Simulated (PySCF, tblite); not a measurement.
# C2H11GeNSi: geometry, infrared bands and NMR shifts

Aim: predict the infrared bands and NMR shifts of C2H11GeNSi (`CC[SiH2][GeH2][NH2]`).

Computed with tblite 0.8.0 and PySCF 2.14.0, with density-fitted response routines of our own, on a single molecule in the gas phase. Atoms are numbered from 0 throughout.

## (1) The molecule as given

16 atoms, charge 0, multiplicity 1; geometry from: force field or distance geometry start.

Bonds of the start (Å): C0–C1 1.49, C1–Si2 1.86, Si2–Ge3 2.29, Ge3–N4 1.84, C0–H5 1.10, C0–H6 1.12, C0–H7 1.13, C1–H8 1.11, C1–H9 1.13, Si2–H10 1.48, Si2–H11 1.49, Ge3–H12 1.54, Ge3–H13 1.57, N4–H14 1.03, N4–H15 1.03.

## (2) Optimising the geometry with GFN2-xTB

The job: settings as JSON, then the geometry in Å.

```
{"job": {"kind": "relax", "xc": "GFN2-xTB", "basis": "xTB"}, "charge": 0, "multiplicity": 1}
C     -2.089300     0.490400     0.258000
C     -1.251900    -0.354700     1.159500
Si    -0.025400    -1.249400     0.078800
Ge     2.030400    -0.258000    -0.035300
N      2.058300     1.526600     0.395500
H     -1.541100     0.688600    -0.680600
H     -3.083700     0.035500     0.025300
H     -2.241500     1.475100     0.783700
H     -0.744300     0.219300     1.966000
H     -1.931500    -1.155200     1.572900
H      0.157900    -2.614700     0.608300
H     -0.667100    -1.307800    -1.261400
H      2.501500    -0.379200    -1.499000
H      2.994600    -1.117200     0.860000
H      1.137500     1.975400     0.539900
H      2.688100     2.034100    -0.248000
```

On the command line:

```bash
> OMP_NUM_THREADS=1 python probes_run.py task.json out
```

One launch serves the whole session: the jobs run in the order shown.

The program printed:

```text
step      E/eV     max force
  0    -447.27341    2.036
  1    -447.44371    0.689
  2    -447.52484    0.687
  3    -447.60149    0.672
  4    -447.64776    0.456
  5    -447.67302    0.318
  6    -447.69947    0.456
  7    -447.72454    0.403
  8    -447.74422    0.344
  9    -447.75697    0.246
 10    -447.76537    0.219
 11    -447.77255    0.254
 12    -447.78017    0.262
 13    -447.78654    0.213
 14    -447.79081    0.184
 15    -447.79378    0.149
 16    -447.79653    0.159
 17    -447.79965    0.172
 18    -447.80350    0.193
 19    -447.80828    0.215
 20    -447.81393    0.189
 21    -447.81974    0.187
 22    -447.82519    0.214
 23    -447.83067    0.170
 24    -447.83639    0.174
 25    -447.84208    0.183
 26    -447.84765    0.253
 27    -447.85292    0.275
 28    -447.85824    0.210
 29    -447.86358    0.205
 30    -447.86795    0.146
 31    -447.87107    0.186
 32    -447.87358    0.218
 33    -447.87764    0.195
 34    -447.88349    0.158
 35    -447.88781    0.173
 36    -447.89116    0.174
 37    -447.89356    0.130
 38    -447.89668    0.176
 39    -447.89926    0.148
 40    -447.90242    0.161
 41    -447.90462    0.118
 42    -447.90618    0.109
 43    -447.90742    0.097
 44    -447.90908    0.130
 45    -447.91180    0.107
 46    -447.91353    0.095
 47    -447.91506    0.091
 48    -447.91633    0.110
 49    -447.91743    0.107
 50    -447.91816    0.068
 51    -447.91867    0.053
 52    -447.91914    0.056
 53    -447.91969    0.074
 54    -447.92018    0.062
 55    -447.92050    0.040
 56    -447.92074    0.042
 57    -447.92104    0.056
 58    -447.92155    0.077
 59    -447.92226    0.080
 60    -447.92296    0.061
 61    -447.92350    0.059
 62    -447.92392    0.058
 63    -447.92436    0.061
 64    -447.92483    0.061
 65    -447.92523    0.043
 66    -447.92548    0.033
 67    -447.92565    0.033
 68    -447.92586    0.044
 69    -447.92610    0.045
 70    -447.92631    0.032
 71    -447.92647    0.029
 72    -447.92662    0.030
 73    -447.92683    0.044
 74    -447.92716    0.053
 75    -447.92757    0.054
 76    -447.92795    0.044
 77    -447.92823    0.037
 78    -447.92845    0.063
 79    -447.92866    0.049
 80    -447.92888    0.039
 81    -447.92908    0.025
 82    -447.92917    0.024
 83    -447.92930    0.027
 84    -447.92944    0.031
 85    -447.92957    0.025
 86    -447.92967    0.026
 87    -447.92976    0.026
 88    -447.92986    0.029
 89    -447.92999    0.032
 90    -447.93011    0.026
 91    -447.93021    0.021
 92    -447.93030    0.022
 93    -447.93041    0.029
 94    -447.93055    0.035
 95    -447.93072    0.035
 96    -447.93091    0.032
 97    -447.93113    0.029
 98    -447.93135    0.049
 99    -447.93160    0.060
100    -447.93186    0.051
101    -447.93213    0.041
102    -447.93238    0.037
103    -447.93265    0.043
104    -447.93295    0.049
105    -447.93329    0.052
106    -447.93367    0.064
107    -447.93415    0.091
108    -447.93470    0.111
109    -447.93546    0.087
110    -447.93583    0.033
111    -447.93595    0.032
112    -447.93603    0.019
113    -447.93608    0.015
114    -447.93614    0.021
115    -447.93624    0.030
116    -447.93637    0.030
117    -447.93650    0.025
118    -447.93660    0.019
119    -447.93668    0.016
120    -447.93673    0.016
121    -447.93677    0.016
122    -447.93681    0.014
123    -447.93684    0.015
124    -447.93688    0.016
125    -447.93694    0.021
126    -447.93704    0.024
127    -447.93715    0.021
128    -447.93723    0.016
129    -447.93728    0.016
130    -447.93731    0.015
131    -447.93737    0.016
132    -447.93746    0.021
133    -447.93757    0.020
134    -447.93766    0.021
135    -447.93774    0.020
136    -447.93782    0.031
137    -447.93794    0.037
138    -447.93809    0.042
139    -447.93829    0.035
140    -447.93861    0.037
141    -447.93912    0.053
142    -447.93967    0.071
143    -447.94036    0.071
144    -447.94107    0.064
145    -447.94156    0.185
146    -447.94281    0.115
147    -447.94434    0.062
148    -447.94601    0.086
149    -447.94700    0.092
150    -447.94900    0.169
151    -447.94897    0.253
152    -447.95082    0.082
153    -447.95084    0.229
154    -447.95195    0.058
155    -447.95250    0.082
156    -447.95299    0.069
157    -447.95334    0.043
158    -447.95350    0.034
159    -447.95360    0.052
160    -447.95370    0.054
161    -447.95391    0.058
162    -447.95407    0.048
163    -447.95424    0.054
164    -447.95440    0.048
165    -447.95457    0.037
166    -447.95473    0.031
167    -447.95489    0.031
168    -447.95500    0.030
169    -447.95506    0.018
170    -447.95512    0.018
171    -447.95519    0.024
172    -447.95528    0.038
173    -447.95541    0.032
174    -447.95555    0.036
175    -447.95567    0.027
176    -447.95578    0.025
177    -447.95587    0.022
178    -447.95596    0.029
179    -447.95602    0.020
180    -447.95610    0.033
181    -447.95618    0.033
182    -447.95629    0.035
183    -447.95649    0.034
184    -447.95669    0.035
185    -447.95687    0.033
186    -447.95705    0.033
187    -447.95722    0.027
188    -447.95734    0.060
189    -447.95745    0.036
190    -447.95754    0.033
191    -447.95765    0.031
192    -447.95774    0.032
193    -447.95789    0.029
194    -447.95802    0.026
195    -447.95813    0.020
196    -447.95821    0.020
197    -447.95828    0.017
198    -447.95835    0.024
199    -447.95844    0.025
200    -447.95856    0.027
201    -447.95867    0.020
202    -447.95877    0.017
203    -447.95884    0.019
204    -447.95889    0.015
205    -447.95894    0.011
206    -447.95897    0.014
207    -447.95899    0.009
```

Relaxation path: (not every step is listed)

```
step  energy from step 0 (eV)  largest force (eV/Å)
   0                   0.0000                2.0358
   1                  -0.1703                0.6888
   2                  -0.2514                0.6866
   3                  -0.3281                0.6719
   4                  -0.3743                0.4559
   5                  -0.3996                0.3183
   6                  -0.4261                0.4564
   7                  -0.4511                0.4027
   8                  -0.4708                0.3444
  27                  -0.5795                0.2753
  46                  -0.6401                0.0948
  65                  -0.6518                0.0426
  84                  -0.6560                0.0312
 103                  -0.6592                0.0430
 122                  -0.6634                0.0140
 141                  -0.6657                0.0528
 160                  -0.6803                0.0537
 179                  -0.6826                0.0197
 198                  -0.6849                0.0240
 202                  -0.6854                0.0168
 203                  -0.6854                0.0191
 204                  -0.6855                0.0149
 205                  -0.6855                0.0107
 206                  -0.6856                0.0136
 207                  -0.6856                0.0088
```

Close pairs (by a distance rule), those that changed most:

```csv
bond,before (Å),after (Å),change (Å)
Ge3–H13,1.571,1.512,-0.059
Si2–Ge3,2.285,2.342,+0.057
C1–Si2,1.864,1.907,+0.044
C1–H9,1.129,1.091,-0.038
C0–H7,1.127,1.089,-0.037
C0–C1,1.493,1.524,+0.031
C0–H6,1.118,1.088,-0.030
N4–H14,1.034,1.010,-0.024
```

The final coordinates are the input of the step that follows.

## (3) Vibrational analysis with GFN2-xTB

The job: settings as JSON, then the geometry in Å.

```
{"job": {"kind": "ir", "xc": "GFN2-xTB", "basis": "xTB"}, "charge": 0, "multiplicity": 1}
C     -1.915315     0.604158     0.001426
C     -1.394477    -0.335492     1.082589
Si    -0.004042    -1.470348     0.437298
Ge     1.739882    -0.171031    -0.431788
N      2.145436     1.150052     0.763079
H     -1.103654     1.208949    -0.405555
H     -2.356653     0.039028    -0.816893
H     -2.674386     1.278392     0.396130
H     -1.021907     0.255246     1.922403
H     -2.220182    -0.934943     1.467831
H      0.459751    -2.325791     1.534924
H     -0.556748    -2.342243    -0.607942
H      1.511980     0.419247    -1.830634
H      3.079498    -0.853818    -0.594078
H      1.380951     1.734026     1.071590
H      2.922266     1.753513     0.533176
```

The program printed:

```text
mode    cm-1     km/mol
  1      29.5      0.71
  2      69.0      0.43
  3      98.3      0.66
  4     145.9      1.20
  5     197.4     24.30
  6     225.6      0.07
  7     274.5      2.21
  8     342.8     49.15
  9     364.5     22.16
 10     441.2     23.22
 11     505.6    177.98
 12     571.2     33.62
 13     608.2     87.18
 14     634.3    306.40
 15     659.0     22.76
 16     663.4    136.62
 17     710.9    104.95
 18     746.7    246.16
 19     773.3    386.45
 20     822.1     66.00
 21     878.1    218.08
 22     972.2     15.09
 23    1013.8      6.35
 24    1073.7      8.88
 25    1236.8      2.81
 26    1279.8      1.54
 27    1417.3      1.13
 28    1481.7      0.47
 29    1502.5      1.85
 30    1510.3      2.37
 31    1513.4     27.52
 32    1729.5    565.56
 33    1911.5    564.90
 34    2203.2    345.78
 35    2222.0    333.39
 36    2960.2     33.20
 37    2981.0      7.98
 38    2989.4     79.65
 39    3011.1     44.28
 40    3029.5     28.92
 41    3422.7      1.71
 42    3447.0      6.97
```

The strongest bands and the atoms that carry them (share of the mass-weighted mode):

```
cm⁻¹  km/mol                                atoms
 634   306.4         H11 38 %, H10 19 %, H12 19 %
 747   246.2  H9 21 %, H8 16 %, C1 14 %, H11 14 %
 773   386.4                   H10 38 %, H11 37 %
 878   218.1                   H13 49 %, H12 44 %
1730   565.6                             H12 96 %
1912   564.9                             H13 96 %
2203   345.8                             H11 96 %
2222   333.4                             H10 96 %
```

## (4) Nuclear shieldings: PBE0/pcSseg-1

The job, as its differences from that of step 3:

```diff
@@ -1,2 +1,2 @@
-{"job": {"kind": "ir", "xc": "GFN2-xTB", "basis": "xTB"}, "charge": 0, "multiplicity": 1}
+{"job": {"kind": "nmr", "xc": "PBE0", "basis": "pcSseg-1"}, "charge": 0, "multiplicity": 1}
 C     -1.915315     0.604158     0.001426
```

With the program's defaults for keys left out, this is: GIAO PBE0/pcSseg-1 NMR shielding, non-relativistic, gas phase.

The program printed:

```text
coarse grid: 56504 points
cycle   1  E = -2503.1955649442  dE = -5.243e-01  |g| = 9.631e-01  |ddm| = 3.511e+00
cycle   2  E = -2503.1206346505  dE =  7.493e-02  |g| = 1.084e+00  |ddm| = 1.135e+00
cycle   3  E = -2503.2848243717  dE = -1.642e-01  |g| = 1.486e-01  |ddm| = 7.900e-01
cycle   4  E = -2503.2893723951  dE = -4.548e-03  |g| = 5.301e-02  |ddm| = 1.417e-01
cycle   5  E = -2503.2898280587  dE = -4.557e-04  |g| = 7.085e-03  |ddm| = 4.049e-02
cycle   6  E = -2503.2898397771  dE = -1.172e-05  |g| = 1.856e-03  |ddm| = 9.539e-03
cycle   7  E = -2503.2898406105  dE = -8.334e-07  |g| = 6.051e-04  |ddm| = 2.096e-03
final grid: 117464 points
cycle   8  E = -2503.2898882103  dE = -4.207e-08  |g| = 7.607e-04  |ddm| = 1.995e-03
cycle   9  E = -2503.2898881259  dE =  8.440e-08  |g| = 9.870e-04  |ddm| = 1.331e-03
cycle  10  E = -2503.2898883428  dE = -2.169e-07  |g| = 4.684e-05  |ddm| = 7.462e-04
cycle  11  E = -2503.2898883433  dE = -4.798e-10  |g| = 1.472e-05  |ddm| = 5.353e-05
converged SCF energy = -2503.2898883433

GIAO shielding tensors (ppm)
atom      isotropic    diamagn.    paramagn.     s11        s22        s33       span
  0 C      173.055     249.118     -76.063    164.597    168.317    186.250     21.654
  1 C      183.428     252.098     -68.670    175.069    182.289    192.926     17.856
  2 Si     414.566     880.276    -465.711    376.530    403.899    463.268     86.737
  3 Ge    1487.517    2757.790   -1270.273   1342.376   1427.586   1692.589    350.213
  4 N      279.749     319.654     -39.904    241.882    266.388    330.977     89.095
  5 H       30.644      32.752      -2.108     25.004     31.662     35.267     10.263
  6 H       30.587      30.574       0.012     26.463     28.383     36.914     10.451
  7 H       30.161      29.208       0.953     25.114     27.182     38.186     13.072
  8 H       30.839      31.912      -1.073     27.192     28.554     36.771      9.579
  9 H       30.623      29.468       1.155     25.239     28.341     38.289     13.050
 10 H       27.553      28.543      -0.990     23.419     25.457     33.783     10.364
 11 H       27.870      28.924      -1.054     24.208     25.816     33.586      9.378
 12 H       26.441      30.094      -3.654     20.070     21.466     37.786     17.716
 13 H       27.133      29.159      -2.026     20.470     22.427     38.501     18.031
 14 H       32.465      34.256      -1.791     22.678     30.665     44.052     21.374
 15 H       32.224      30.532       1.692     22.881     27.590     46.202     23.321
```

Wall time 18 s (1 thread of AMD EPYC 9R45, shared host); peak memory 0.74 GiB.

The references, computed at this level on geometries of the same kind, shield at (ppm): ¹H TMS 31.72, ¹³C TMS 186.9, ²⁹Si TMS 349.2, ¹⁵N NH3 267.7, ⁷³Ge GeMe4 1331. Their shielding less the atom's gives the shift. The references are single molecules in the gas phase, so shifts against H2O, NH3, PH3, H3PO4 or CFCl3 are not on the usual liquid scales and can be off by tens of ppm. Atoms listed in one row are averaged.

```csv
atoms,environment,σ (ppm),δ (ppm)
C0,methyl carbon,173.1,13.9
C1,sp3 CH2 bonded to Si,183.4,3.5
"H12, H13","hydrogen on a germanium bonded to N, Si",26.79,4.93
"H10, H11","hydrogen on a silicon bonded to C, Ge",27.71,4.01
"H5, H6, H7",hydrogen on a methyl carbon,30.46,1.25
"H8, H9",hydrogen on an sp3 CH2 bonded to Si,30.73,0.99
"H14, H15",hydrogen on a nitrogen bonded to Ge,32.34,-0.63
Si2,"silicon bonded to C, Ge, 2 H",414.6,-65.4
Ge3,"germanium bonded to N, Si, 2 H",1488,-157
N4,"nitrogen bonded to Ge, 2 H",279.7,-12.0
```

Charges from the same density, by scheme (e):

```csv
atoms,Mulliken,IAO,Hirshfeld,ESP fit
C0,-0.30,-0.41,-0.12,-0.23
C1,-0.57,-0.52,-0.15,0.07
Si2,0.52,0.47,0.26,0.08
Ge3,0.16,0.47,0.27,0.44
N4,-0.68,-0.81,-0.33,-0.97
```

Mayer bond orders: C0–C1 1.05, C1–Si2 0.92, Si2–Ge3 0.90, Ge3–N4 0.92.

## (5) Summary of results

```
                                                              quantity                              value
                             strongest single infrared mode (GFN2-xTB)              1730 cm⁻¹, 566 km/mol
                                          zero-point energy (GFN2-xTB)                      75.3 kcal/mol
                                ¹³C shifts against TMS (PBE0/pcSseg-1)                      13.9, 3.5 ppm
¹H shifts against TMS (PBE0/pcSseg-1, means over atoms taken as alike)  4.93, 4.01, 1.25, 0.99, -0.63 ppm
                               ²⁹Si shifts against TMS (PBE0/pcSseg-1)                          -65.4 ppm
                             ⁷³Ge shifts against GeMe4 (PBE0/pcSseg-1)                           -157 ppm
                                ¹⁵N shifts against NH3 (PBE0/pcSseg-1)                          -12.0 ppm
```

In words: Over 207 steps the energy fell by 0.686 eV; of the close pairs, Ge3–H13 changed most, 1.571 to 1.512 Å. No mode is imaginary among the 42: a minimum at this level. The strongest single mode, at 1730 cm⁻¹, moves mainly H12. GFN2-xTB is a fitted tight-binding method: band positions and strengths are rough. Its intensities can rank the bands wrongly. At PBE0/pcSseg-1: The largest span, 350 ppm, is at Ge3, where the paramagnetic term is -1270 ppm. Spin-orbit coupling is left out, which matters for shieldings and couplings at and beside the heavy atoms.
